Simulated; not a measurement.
**TaHCl (quartet): inputs that go wrong at distance Ta1–Cl2 = 3.154 Å**

2 inputs are run for TaHCl (quartet) as typed; the log has to tell whether the result can be used and what must change.

Program: an electronic-structure code, Gaussian basis. Level of theory: the settings change from run to run. These are calculated values, not measurements.

30 further runs of the same task are left out: 7 for a known fault of the program, 1 for a mislabelled method, 16 that didn't finish, 6 set aside as unsound or not needed.

## Step 1: What is computed

The geometry derives from a PBE0/def2-TZVP stationary point (not a proven minimum). One bond is set to the value named and the two fragments are kept rigid. No spin-orbit coupling is included. Elements past krypton take def2 core potentials.

3 atoms, charge 0, spin multiplicity 4.

Atoms are counted from 1 here; the program's logs count them from 0.

Bond lengths: Ta1–Cl2 3.154 Å, Ta1–H3 1.863 Å. Angles: Cl2–Ta1–H3 180.0°.

## Step 2: Attempt 1

Input file in.yaml:

```yaml
crystal:
  periodic: [false, false, false]
  atoms:
    - {symbol: Ta, position_ang: [0.000000, 0.000000, 0.430500]}
    - {symbol: Cl, position_ang: [0.000000, 0.000000, -2.723500]}
    - {symbol: H, position_ang: [0.000000, 0.000000, 2.293000]}
basis:
  gaussian: {orbitals: def2-SVP}
magnetization: {spin_polarized: false, initial_magnetization: 3}
correlation: {method: ccsd_t, electrons: valence}
charge: 1
```

Command:

```
$ dft run in.yaml --threads 1 --pin off --events-out ev --progress --plain --max-ram 2393MiB
```

What it wrote:

```text
Error: YAML parse error: error: line 11 column 1: unknown field `charge`, expected one of crystal, accuracy, basis, kpoints, hamiltonian, magnetization, projection, total_charge, correlation, batch, efield, external_charges, scf, relax, neb, saddle, md, ramp, phonons, dielectric, real_time, elastic, magnetic_configurations, gw, evaluate, workflow, output, checkpoint, execution
  --> <input>:11:1
   |
 9 | magnetization: {spin_polarized: false, initial_magnetization: 3}
10 | correlation: {method: ccsd_t, electrons: valence}
11 | charge: 1
   | ^ unknown field `charge`, expected one of crystal, accuracy, basis, kpoints, hamiltonian, magnetization, projection, total_charge, correlation, batch, efield, external_charges, scf, relax, neb, saddle, md, ramp, phonons, dielectric, real_time, elastic, magnetic_configurations, gw, evaluate, workflow, output, checkpoint, execution
```

Run time: 0.03 s. Hardware: 1 thread of Arm Neoverse V2, shared host.

**Diagnosis.** The run was refused. The input holds a key that the program doesn't read here. 

## Step 3: Attempt 2

Input file in.yaml:

```yaml
crystal:
  periodic: [false, false, false]
  atoms:
    - {symbol: Ta, position_ang: [0.000000, 0.000000, 0.430500]}
    - {symbol: Cl, position_ang: [0.000000, 0.000000, -2.723500]}
    - {symbol: H, position_ang: [0.000000, 0.000000, 2.293000]}
basis:
  gaussian: {orbitals: def2-SVP}
correlation: {active_space: {window: {electrons: 5, orbitals: 5}}}
magnetization: {spin_polarized: true, initial_magnetization: 3}
```

Launched as before.

What it wrote:

```text
Error: invalid value for `correlation.active_space`: it starts from restricted Hartree–Fock orbitals; set hamiltonian.xc: hf without magnetization.spin_polarized
```

Run time: 0.03 s. Hardware: 1 thread of Arm Neoverse V2, shared host.

Diagnosis: The run was refused. An active space is asked on unrestricted orbitals. To mend it, drop spin_polarized: true.

## Step 4: How the runs ended

```csv
attempt,level,ended,cause,time
1,CCSD(T) on ROHF/def2-SVP,refused,the input holds a key that the program doesn't read here,0.03 s
2,"CASSCF(5,5)/def2-SVP",refused,an active space is asked on unrestricted orbitals,0.03 s
```

2 refused.
